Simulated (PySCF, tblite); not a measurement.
# C₈H₁₄O: Lewis adducts, NMR shifts, part 4 of 4

tblite 0.8.0 and PySCF 2.14.0. Atoms count from 0.

## 21. NMR shifts (C₈H₁₅O₂−): GIAO PBE0/pcSseg-1

The job: settings as JSON, then the geometry in Å.

```
{"job": {"kind": "nmr", "xc": "PBE0", "basis": "pcSseg-1", "pop": false}, "charge": -1, "multiplicity": 1}
C      3.198803    -0.743537    -1.137962
C      1.706420    -0.549263    -0.783020
O      0.938844    -1.547579    -1.155676
C      1.598873    -0.211847     0.741028
C      0.176955    -0.366599     1.276026
C     -0.807977     0.666460     0.828894
C     -1.865916     0.474307     0.022889
C     -2.160142    -0.854516    -0.619855
C     -2.792275     1.603680    -0.325092
H      3.271900    -0.907456    -2.223977
H      3.590506    -1.635183    -0.621214
H      3.816255     0.132128    -0.867791
H      2.243838    -0.919583     1.293256
H      1.992232     0.803877     0.930333
H      0.208975    -0.346084     2.383636
H     -0.160611    -1.369719     0.973451
H     -0.637588     1.685752     1.205305
H     -2.723698    -0.715409    -1.558122
H     -1.212316    -1.379319    -0.855994
H     -2.781805    -1.496964     0.031662
H     -2.774293     1.808905    -1.411330
H     -2.522527     2.533406     0.199299
H     -3.840630     1.357963    -0.072299
O      1.326474     0.707394    -1.485899
H      0.539693     0.398409    -1.949152
```

With the program's defaults for keys left out, this is: GIAO PBE0/pcSseg-1 NMR shielding, non-relativistic, gas phase.

What it wrote:

```text
coarse grid: 20160 points
cycle   1  E = -463.3696998058  dE =  1.030e+00  |g| = 1.155e+00  |ddm| = 4.308e+00
cycle   2  E = -460.0441159578  dE =  3.326e+00  |g| = 3.187e+00  |ddm| = 1.484e+01
cycle   3  E = -463.5137416836  dE = -3.470e+00  |g| = 7.790e-01  |ddm| = 1.472e+01
cycle   4  E = -463.6490852763  dE = -1.353e-01  |g| = 1.855e-01  |ddm| = 9.657e-01
cycle   5  E = -463.6538166057  dE = -4.731e-03  |g| = 1.218e-01  |ddm| = 3.320e-01
cycle   6  E = -463.6564570101  dE = -2.640e-03  |g| = 2.561e-02  |ddm| = 1.245e-01
cycle   7  E = -463.6565884655  dE = -1.315e-04  |g| = 6.463e-03  |ddm| = 3.015e-02
cycle   8  E = -463.6565968209  dE = -8.355e-06  |g| = 2.778e-03  |ddm| = 8.782e-03
final grid: 192664 points
cycle   9  E = -463.7396694954  dE = -4.686e-05  |g| = 1.565e-02  |ddm| = 4.829e-02
cycle  10  E = -463.7396068950  dE =  6.260e-05  |g| = 2.369e-02  |ddm| = 3.598e-02
cycle  11  E = -463.7397203556  dE = -1.135e-04  |g| = 2.545e-03  |ddm| = 2.402e-02
cycle  12  E = -463.7397217580  dE = -1.402e-06  |g| = 4.171e-04  |ddm| = 2.980e-03
cycle  13  E = -463.7397217829  dE = -2.489e-08  |g| = 2.141e-04  |ddm| = 5.215e-04
cycle  14  E = -463.7397217922  dE = -9.284e-09  |g| = 2.955e-05  |ddm| = 2.101e-04
cycle  15  E = -463.7397217924  dE = -1.855e-10  |g| = 7.687e-06  |ddm| = 4.983e-05
converged SCF energy = -463.7397217924

GIAO shielding tensors (ppm)
atom      isotropic    diamagn.    paramagn.     s11        s22        s33       span
  0 C      147.017     250.010    -102.993    124.644    134.351    182.056     57.412
  1 C       84.509     232.097    -147.587     54.782     85.613    113.134     58.352
  2 O      173.605     405.241    -231.636     78.114    137.573    305.129    227.015
  3 C      136.704     249.320    -112.615    120.132    130.279    159.701     39.569
  4 C      155.384     246.381     -90.997    136.562    160.905    168.686     32.124
  5 C       40.751     255.848    -215.097    -70.211     65.536    126.928    197.140
  6 C       53.632     261.342    -207.710    -59.989     65.433    155.451    215.440
  7 C      164.398     248.141     -83.743    152.201    158.835    182.158     29.957
  8 C      154.424     246.303     -91.879    130.398    148.007    184.866     54.468
  9 H       30.315      30.039       0.276     28.070     28.451     34.424      6.354
 10 H       30.725      30.516       0.209     27.613     29.135     35.427      7.814
 11 H       29.955      30.711      -0.756     26.515     28.217     35.133      8.618
 12 H       30.382      33.051      -2.669     25.368     30.431     35.347      9.979
 13 H       29.696      33.274      -3.579     26.798     29.456     32.832      6.034
 14 H       30.166      31.365      -1.200     24.834     28.910     36.753     11.919
 15 H       27.643      32.608      -4.965     26.260     27.036     29.632      3.372
 16 H       25.789      34.652      -8.862     22.660     25.521     29.187      6.526
 17 H       30.861      30.910      -0.048     27.476     29.536     35.572      8.096
 18 H       25.228      29.974      -4.746     18.356     22.730     34.597     16.241
 19 H       30.136      29.890       0.246     26.534     27.653     36.220      9.686
 20 H       29.700      29.915      -0.216     26.394     28.043     34.663      8.269
 21 H       29.876      30.380      -0.504     26.170     28.995     34.463      8.293
 22 H       29.824      27.948       1.876     26.227     27.778     35.467      9.240
 23 O      158.916     399.410    -240.494      3.490    199.311    273.946    270.455
 24 H       32.612      36.528      -3.916     28.397     31.808     37.632      9.234
```

Wall time 51 s (1 thread of Arm Neoverse V1, shared host); peak memory 1.2 GiB.

No reference compound was run at this level, so shieldings alone are listed. Atoms listed in one row are averaged.

| atoms | environment | σ (ppm) |
| --- | --- | --- |
| C5 | carbon bonded to 2 C, H | 40.8 |
| C6 | carbon bonded to 3 C | 53.6 |
| C1 | carbon bonded to 2 C, 2 O | 84.5 |
| C3 | carbon bonded to 2 C, 2 H | 136.7 |
| C0 | carbon bonded to C, 3 H | 147.0 |
| C8 | carbon bonded to C, 3 H | 154.4 |
| C4 | carbon bonded to 2 C, 2 H | 155.4 |
| C7 | carbon bonded to C, 3 H | 164.4 |
| H16 | hydrogen on a carbon bonded to 2 C | 25.79 |
| H15 | hydrogen on a carbon bonded to 2 C | 27.64 |
| H17, H18, H19 | hydrogen on a carbon bonded to C | 28.74 |
| H13 | hydrogen on a carbon bonded to 2 C | 29.70 |
| H20, H21, H22 | hydrogen on a carbon bonded to C | 29.80 |
| H14 | hydrogen on a carbon bonded to 2 C | 30.17 |
| H9, H10, H11 | hydrogen on a carbon bonded to C | 30.33 |
| H12 | hydrogen on a carbon bonded to 2 C | 30.38 |
| H24 | hydrogen on an oxygen bonded to C | 32.61 |
| O23 | oxygen bonded to C, H | 158.9 |
| O2 | oxygen bonded to C | 173.6 |

## 22. Spectra of the species

The job: settings as JSON, then the geometry in Å.

```
{"job": {"kind": "la", "atoms": [1], "partners": ["H-", "OH-"], "geom": {"xc": "PBE0", "basis": "ma-def2-SVP", "d3": "d3bj", "grid": 1}, "level": {"xc": "wB97X", "basis": "ma-def2-SVP", "d3": "d3bj", "solvents": ["tetrahydrofuran"]}, "spectra": true}, "charge": 0, "multiplicity": 1}
C      2.350245     0.036141    -1.327509
C      1.709008    -1.022480    -0.475396
O      1.222658    -2.023929    -0.950893
C      1.651757    -0.773383     1.021968
C      0.197411    -0.672870     1.501802
C     -0.503992     0.520355     0.927966
C     -1.425779     0.540449    -0.051033
C     -1.955796    -0.679157    -0.744382
C     -2.003927     1.839068    -0.533117
H      2.367282    -0.269471    -2.381059
H      3.372450     0.250052    -0.976596
H      1.772437     0.969064    -1.216636
H      2.149397    -1.624527     1.516199
H      2.208876     0.139429     1.286942
H      0.197289    -0.607067     2.602850
H     -0.319806    -1.607574     1.241283
H     -0.193018     1.489125     1.342048
H     -1.733954    -0.632371    -1.823790
H     -1.530195    -1.616550    -0.367409
H     -3.054009    -0.728119    -0.651635
H     -1.820019     1.975030    -1.612746
H     -1.581758     2.702987    -0.000258
H     -3.099217     1.855473    -0.400098
```

What it wrote:

```text
nmr CC(=O)CCC=C(C)C +0: GIAO PBE0/pcSseg-1 NMR shielding, non-relativistic, gas phase
nmr CC(C)=CCC[C@@H](C)[O-] -1: GIAO PBE0/pcSseg-1 NMR shielding, non-relativistic, gas phase
nmr CC(C)=CCC[C@@](C)([O-])O -1: GIAO PBE0/pcSseg-1 NMR shielding, non-relativistic, gas phase
```

Wall time 2.2 min (1 thread of Arm Neoverse V1, shared host); peak memory 1.2 GiB.

This step only lists the spectra that were run on the species above.

## 23. What came out

The summary covers parts 1 to 4.

```
                                              quantity                                                                                      value
             strongest single infrared mode (GFN2-xTB)                                                                      1768 cm⁻¹, 313 km/mol
                          zero-point energy (GFN2-xTB)                                                                             124.9 kcal/mol
                                           point group                                                                                         C1
                  rotational constants (main isotopes)                                                                       2.24, 1.01, 0.96 GHz
 binding enthalpy (−ΔH), H- (wB97X-D3(BJ)/ma-def2-SVP)                                                                               157.6 kJ/mol
binding enthalpy (−ΔH), OH- (wB97X-D3(BJ)/ma-def2-SVP)                                                                               151.0 kJ/mol
                       shieldings of C (PBE0/pcSseg-1)  C1 -31.2, C6 40.3, C5 53.7, C3 142.6, C0 148.3, C4 155.6, C8 156.1, C7 165.2 ppm and more
```

What this shows: No mode is imaginary among the 63: a minimum at this level. The strongest single mode, at 1768 cm⁻¹, moves mainly C1 and O2. GFN2-xTB is a fitted tight-binding method: band positions and strengths are rough. Its intensities can rank the bands wrongly. Relaxing lowered the energy by 0.097 eV in 7 steps; the close pair that moved most is C5–C6, from 1.329 to 1.345 Å (PBE0/ma-def2-SVP). At wB97X-D3(BJ)/ma-def2-SVP the binding enthalpy (−ΔH) runs from 151.0 kJ/mol (OH-) to 157.6 kJ/mol (H-). At PBE0/pcSseg-1: Shielding is most anisotropic at O2 (span 1297 ppm, paramagnetic term -752 ppm).
